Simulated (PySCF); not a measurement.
# allyl acrylate (C₆H₈O₂): a tour of settings, part 3 of 3

PySCF 2.14.0. Atoms count from 0.

### 5 J couplings: BHandHLYP/def2-SVPD

Job settings and geometry (Å):

```
{"job": {"kind": "j", "xc": "BHandHLYP", "basis": "def2-SVPD", "scf": {"level_shift": 0.2}}, "charge": 0, "multiplicity": 1}
C      3.398725     0.485598     0.124850
C      2.262217     0.455660    -0.544128
C      1.132192    -0.470789    -0.233178
O     -0.088155     0.272774    -0.243055
C     -1.211162    -0.430753    -0.048938
O     -1.228837    -1.624488     0.123512
C     -2.397818     0.451950    -0.079962
C     -3.612972    -0.029340     0.135678
H      3.582598    -0.169781     0.960323
H      4.195748     1.158100    -0.140973
H      2.082705     1.119248    -1.378142
H      1.060715    -1.264429    -0.990710
H      1.257586    -0.950301     0.744064
H     -2.200140     1.492801    -0.286118
H     -4.491861     0.591668     0.118209
H     -3.749138    -1.078974     0.340233
```

Level: BHandHLYP/def2-SVPD indirect spin-spin coupling, non-relativistic, gas phase.

The program printed:

```text
final grid: 132640 points
cycle   1  E = -383.1858093572  dE =  1.426e+00  |g| = 9.235e-01  |ddm| = 6.174e+00
cycle   2  E = -383.2500110416  dE = -6.420e-02  |g| = 8.499e-01  |ddm| = 2.429e+00
cycle   3  E = -383.3713406774  dE = -1.213e-01  |g| = 1.298e-01  |ddm| = 1.141e+00
cycle   4  E = -383.3746234523  dE = -3.283e-03  |g| = 4.855e-02  |ddm| = 3.040e-01
cycle   5  E = -383.3751307487  dE = -5.073e-04  |g| = 8.802e-03  |ddm| = 1.060e-01
cycle   6  E = -383.3751591993  dE = -2.845e-05  |g| = 4.012e-03  |ddm| = 3.733e-02
cycle   7  E = -383.3751651785  dE = -5.979e-06  |g| = 1.021e-03  |ddm| = 1.495e-02
cycle   8  E = -383.3751661047  dE = -9.262e-07  |g| = 5.517e-04  |ddm| = 7.264e-03
cycle   9  E = -383.3751663027  dE = -1.980e-07  |g| = 2.294e-04  |ddm| = 3.287e-03
cycle  10  E = -383.3751663419  dE = -3.914e-08  |g| = 7.480e-05  |ddm| = 1.362e-03
cycle  11  E = -383.3751663480  dE = -6.145e-09  |g| = 2.779e-05  |ddm| = 5.143e-04
cycle  12  E = -383.3751663490  dE = -9.364e-10  |g| = 1.282e-05  |ddm| = 1.732e-04
level shift removed, Fock matrix diagonalised once more
converged SCF energy = -383.3751663490

Indirect spin-spin couplings (Hz)
  i      j    bonds     total        FC       PSO       DSO        SD
  0 C    1 C    1    209.297   218.356    -9.198     0.139         -
  0 C    2 C    2     -1.225    -1.049    -0.148    -0.028         -
  0 C    3 O    3    -10.158   -10.122    -0.062     0.027         -
  0 C    4 C    4      0.365     0.368     0.055    -0.058         -
  0 C    6 C    5      0.647     0.658     0.028    -0.039         -
  0 C    8 H    1    215.005   214.263     0.132     0.611         -
  0 C    9 H    1    219.149   218.430     0.149     0.570         -
  0 C   10 H    2    -10.171    -8.377    -1.231    -0.562         -
  0 C   11 H    3     13.534    13.725     0.123    -0.315         -
  0 C   12 H    3      7.500     7.726    -0.256     0.031         -
  1 C    2 C    1    124.030   124.900    -1.115     0.245         -
  1 C    3 O    2     -9.995   -10.106     0.142    -0.032         -
  1 C    4 C    3      7.996     8.018     0.041    -0.063         -
  1 C    6 C    4     -0.590    -0.580     0.025    -0.036         -
  1 C    8 H    2    -13.837   -11.875    -1.442    -0.520         -
  1 C    9 H    2    -11.010    -9.117    -1.352    -0.542         -
  1 C   10 H    1    214.280   213.442    -0.043     0.882         -
  1 C   11 H    2    -16.522   -16.442    -0.016    -0.064         -
  1 C   12 H    2     -8.586    -8.267    -0.208    -0.110         -
  2 C    3 O    1      5.781     6.855    -0.920    -0.154         -
  2 C    4 C    2     -4.733    -4.455    -0.280     0.003         -
  2 C    5 O    3     -3.770    -4.006     0.250    -0.014         -
  2 C    6 C    3      4.755     4.770     0.063    -0.078         -
  2 C    7 C    4      0.959     0.956     0.073    -0.071         -
  2 C    8 H    3     11.124    11.146    -0.094     0.072         -
  2 C    9 H    3     17.316    17.490     0.264    -0.438         -
  2 C   10 H    2     -2.862    -2.665    -0.051    -0.145         -
  2 C   11 H    1    197.745   196.711    -0.030     1.063         -
  2 C   12 H    1    199.533   198.551    -0.097     1.079         -
  2 C   14 H    5      0.338     0.416     0.187    -0.266         -
  3 O    4 C    1     14.585     8.512     6.262    -0.189         -
  3 O    6 C    2    -36.084   -36.243     0.183    -0.023         -
  3 O    7 C    3     -6.578    -6.054    -0.568     0.044         -
  3 O    8 H    4      1.922     1.892    -0.055     0.085         -
  3 O    9 H    4      0.975     0.974    -0.126     0.127         -
  3 O   10 H    3     -3.614    -3.457    -0.044    -0.113         -
  3 O   11 H    2      0.165     0.599    -0.468     0.035         -
  3 O   12 H    2     -1.032    -0.593    -0.476     0.037         -
  3 O   13 H    3     -1.086    -1.049     0.113    -0.150         -
  3 O   14 H    4     -1.212    -1.137    -0.236     0.161         -
  3 O   15 H    4      0.475     0.419    -0.111     0.167         -
  4 C    5 O    1    -14.728   -26.943    12.343    -0.128         -
  4 C    6 C    1    171.346   172.894    -1.888     0.340         -
  4 C    7 C    2     -9.323    -9.561     0.223     0.015         -
  4 C    9 H    5      0.272     0.350     0.157    -0.235         -
  4 C   10 H    4     -0.428    -0.359     0.147    -0.215         -
  4 C   11 H    3      2.223     2.464    -0.318     0.077         -
  4 C   12 H    3      1.570     1.797    -0.276     0.048         -
  4 C   13 H    2     -2.374    -2.091    -0.311     0.028         -
  4 C   14 H    3     18.484    18.634     0.214    -0.365         -
  4 C   15 H    3     11.743    11.845    -0.258     0.157         -
  5 O    6 C    2     -2.544    -2.804     0.227     0.032         -
  5 O    7 C    3     -8.204    -8.122    -0.090     0.009         -
  5 O   11 H    4     -0.699    -0.882     0.317    -0.134         -
  5 O   12 H    4     -0.711    -0.893     0.292    -0.110         -
  5 O   13 H    3     -3.164    -3.614     0.113     0.337         -
  5 O   14 H    4      1.991     2.036    -0.255     0.210         -
  5 O   15 H    4      1.827     1.800     0.177    -0.151         -
  6 C    7 C    1    201.748   210.936    -9.341     0.153         -
  6 C    8 H    6     -0.151    -0.114     0.095    -0.132         -
  6 C   10 H    5      0.173     0.192     0.056    -0.075         -
  6 C   11 H    4     -1.204    -1.106     0.160    -0.258         -
  6 C   12 H    4     -1.033    -0.939     0.158    -0.253         -
  6 C   13 H    1    223.499   222.592    -0.028     0.935         -
  6 C   14 H    2     -9.608    -7.752    -1.344    -0.512         -
  6 C   15 H    2    -16.626   -14.650    -1.536    -0.440         -
  7 C   11 H    5      0.418     0.496     0.148    -0.227         -
  7 C   12 H    5      0.463     0.539     0.143    -0.218         -
  7 C   13 H    2    -10.757    -8.948    -1.247    -0.562         -
  7 C   14 H    1    220.409   220.103    -0.253     0.560         -
  7 C   15 H    1    223.200   222.876    -0.298     0.623         -
  8 H    9 H    2     -5.659    -4.846     2.751    -3.564         -
  8 H   10 H    3     14.651    16.122     1.838    -3.309         -
  8 H   11 H    4     -3.888    -3.675     0.555    -0.768         -
  8 H   12 H    4     -0.435    -0.884    -1.165     1.614         -
  9 H   10 H    3     10.475    10.909     0.291    -0.725         -
  9 H   11 H    4     -4.170    -3.692     1.063    -1.541         -
  9 H   12 H    4     -1.289    -0.756     1.059    -1.592         -
  9 H   15 H    8     -0.157     0.001     0.418    -0.576         -
 10 H   11 H    3      3.737     3.906     0.606    -0.775         -
 10 H   12 H    3      7.896     8.803     1.853    -2.760         -
 10 H   15 H    7     -0.172     0.001     0.482    -0.656         -
 11 H   12 H    2    -15.841   -15.510     1.286    -1.618         -
 11 H   13 H    5     -0.165     0.130     0.846    -1.141         -
 11 H   14 H    6     -0.484    -0.210     0.680    -0.954         -
 11 H   15 H    6     -0.340    -0.182     0.440    -0.598         -
 12 H   13 H    5     -0.165     0.128     0.837    -1.130         -
 12 H   14 H    6     -0.489    -0.221     0.660    -0.928         -
 12 H   15 H    6     -0.346    -0.195     0.410    -0.561         -
 13 H   14 H    3     10.269    10.699     0.364    -0.795         -
 13 H   15 H    3     14.584    16.051     1.762    -3.229         -
 14 H   15 H    2     -5.724    -4.840     2.677    -3.561         -
```

Wall time 50 s (1 thread of Arm Neoverse V1, shared host); peak memory 0.99 GiB.

This basis has no tight s functions, so the Fermi-contact terms are rough.

This run: J(C6,H13) 223.5 Hz, J(C7,H15) 223.2 Hz, J(C7,H14) 220.4 Hz (means over like pairs).

### 6 NMR shieldings: PBE0/6-31G-J

Settings changed since step 5:

```diff
@@ -1,2 +1,2 @@
-{"job": {"kind": "j", "xc": "BHandHLYP", "basis": "def2-SVPD", "scf": {"level_shift": 0.2}}, "charge": 0, "multiplicity": 1}
+{"job": {"kind": "nmr", "xc": "PBE0", "basis": "6-31G-J", "pop": true, "scf": {"conv": 1e-06}}, "charge": 0, "multiplicity": 1}
 C      3.398725     0.485598     0.124850
```

Method: GIAO PBE0/6-31G-J NMR shielding, non-relativistic, gas phase.

The program printed:

```text
final grid: 132640 points
cycle   1  E = -383.1970523138  dE =  1.341e+00  |g| = 8.976e-01  |ddm| = 3.947e+00
cycle   2  E = -382.7927733728  dE =  4.043e-01  |g| = 1.713e+00  |ddm| = 2.618e+00
cycle   3  E = -383.3436343532  dE = -5.509e-01  |g| = 3.234e-01  |ddm| = 1.956e+00
cycle   4  E = -383.3634032404  dE = -1.977e-02  |g| = 8.695e-02  |ddm| = 3.448e-01
cycle   5  E = -383.3645968016  dE = -1.194e-03  |g| = 2.752e-02  |ddm| = 7.887e-02
cycle   6  E = -383.3647737744  dE = -1.770e-04  |g| = 5.574e-03  |ddm| = 3.011e-02
cycle   7  E = -383.3647800283  dE = -6.254e-06  |g| = 2.543e-03  |ddm| = 7.425e-03
cycle   8  E = -383.3647815488  dE = -1.520e-06  |g| = 6.070e-04  |ddm| = 2.712e-03
cycle   9  E = -383.3647816352  dE = -8.642e-08  |g| = 7.770e-05  |ddm| = 7.654e-04
converged SCF energy = -383.3647816352

GIAO shielding tensors (ppm)
atom      isotropic    diamagn.    paramagn.     s11        s22        s33       span
  0 C       69.053     256.260    -187.207    -41.514     78.264    170.410    211.925
  1 C       53.657     255.031    -201.374    -63.645     59.723    164.892    228.537
  2 C      122.873     243.830    -120.957    104.259    112.924    151.435     47.176
  3 O      111.000     408.463    -297.462    -75.375    187.087    221.288    296.663
  4 C       18.963     248.489    -229.527    -81.256     55.217     82.927    164.183
  5 O     -103.636     400.343    -503.979   -402.251   -260.807    352.151    754.402
  6 C       57.600     257.033    -199.433    -53.463     73.318    152.944    206.407
  7 C       54.198     256.740    -202.543    -66.793     47.266    182.121    248.915
  8 H       27.281      31.699      -4.418     24.269     26.780     30.794      6.525
  9 H       27.362      28.505      -1.143     24.587     26.914     30.585      5.997
 10 H       26.453      30.439      -3.986     25.075     25.587     28.698      3.622
 11 H       27.855      30.724      -2.869     23.409     28.491     31.665      8.256
 12 H       28.297      32.249      -3.952     23.803     28.311     32.776      8.973
 13 H       26.376      31.147      -4.770     24.678     24.732     29.719      5.041
 14 H       26.733      28.023      -1.290     23.964     27.034     29.201      5.237
 15 H       25.758      31.263      -5.505     22.490     25.209     29.574      7.085
```

It took 14 s on 1 thread of Arm Neoverse V1, shared host; peak memory 0.7 GiB.

Key values: σ C4 19.0, C1 53.7, C7 54.2, C6 57.6, H15 25.76, H13 26.38 ppm.

### 7 Run by run: NMR shifts

Isotropic shieldings (ppm) of some atoms, chosen among heavy atoms and hydrogens apart, means over like atoms, with basis size and wall time:

| run | C4 | C1 | C7 | C2 | H14 | H11 | O5 | functions | time |
| --- | --- | --- | --- | --- | --- | --- | --- | --- | --- |
| WP04/pcSseg-1 | 1.2 | 34.4 | 36.4 | 101.6 | 26.11 | 27.27 | -79.6 | 176 | 27 s |
| PBE0/6-31G-J | 19.0 | 53.7 | 54.2 | 122.9 | 26.73 | 28.08 | -103.6 | 128 | 14 s |

### 8 Comparing the runs: spin-spin couplings

Couplings (Hz), each a mean over the pairs like the one named, with basis size and wall time:

| run | C0–C1 | C6–C7 | C6–H13 | C7–H15 | C1–H10 | C0–H8 | C7–H14 | functions | time |
| --- | --- | --- | --- | --- | --- | --- | --- | --- | --- |
| PBE/ANO-RCC-VDZP | 248.5 | 242.9 | 140.5 | 128.3 | 135.3 | 123.7 | 117.7 | 152 | 92 s |
| BHandHLYP/def2-SVPD | 209.3 | 201.7 | 223.5 | 223.2 | 214.3 | 215.0 | 220.4 | 230 | 50 s |

### 9 Results

What follows sums up all 3 parts.

| quantity | value |
| --- | --- |
| 13C shifts against TMS (WP04/pcSseg-1) | 173.9, 140.7, 138.7, 134.8, 122.3, 73.5 ppm |
| 1H shifts against TMS (WP04/pcSseg-1, means over atoms taken as alike) | 6.68, 6.03, 6.02, 5.89, 5.30, 5.25, 4.73 ppm |
| 17O shifts against H2O (WP04/pcSseg-1) | 398.9, 213.5 ppm |
| potential on the surface of density 0.002 e/bohr³, 1st and 99th percentile | -1.74 V and 0.94 V |
| largest coupling of the table (PBE/ANO-RCC-VDZP) | 1J(C,C) C0–C1, 248.5 Hz |
| range of the shielding of O5 | -103.6 to -79.6 ppm |
| range of J(C0,C1), mean over like pairs | 209.3 to 248.5 Hz |
| property runs in this session | 5, of which 0 failed and 1 gave unsound results |

**Reading.** Single values in the summary come from the first sound run of each kind (WP04/pcSseg-1; PBE/ANO-RCC-VDZP), which need not be the best level. At WP04/pcSseg-1: The widest tensor belongs to O5: span 647 ppm, with a paramagnetic part of -486 ppm. At WP04/pcSseg-1, counted by nearest atom on the grid, the HOMO lies on C0, C1 about 28 % each; O5 20 %, the LUMO on C7 28 %; C4, C6 about 18 % each. In the run at PBE/ANO-RCC-VDZP, the largest coupling of the table is C0–C1, 248.5 Hz, of which the Fermi-contact term gives 257.4 Hz. Couplings across rotatable bonds belong to this one conformer; where others are populated, the observed values are averages. Across the 2 runs the shielding of O5 moves most, between -103.6 (PBE0/6-31G-J) and -79.6 ppm (WP04/pcSseg-1). The coupling C0–C1, as a mean over pairs of its kind, runs from 209.3 Hz (BHandHLYP/def2-SVPD) to 248.5 Hz (PBE/ANO-RCC-VDZP). Couplings from bases without tight functions are rough.
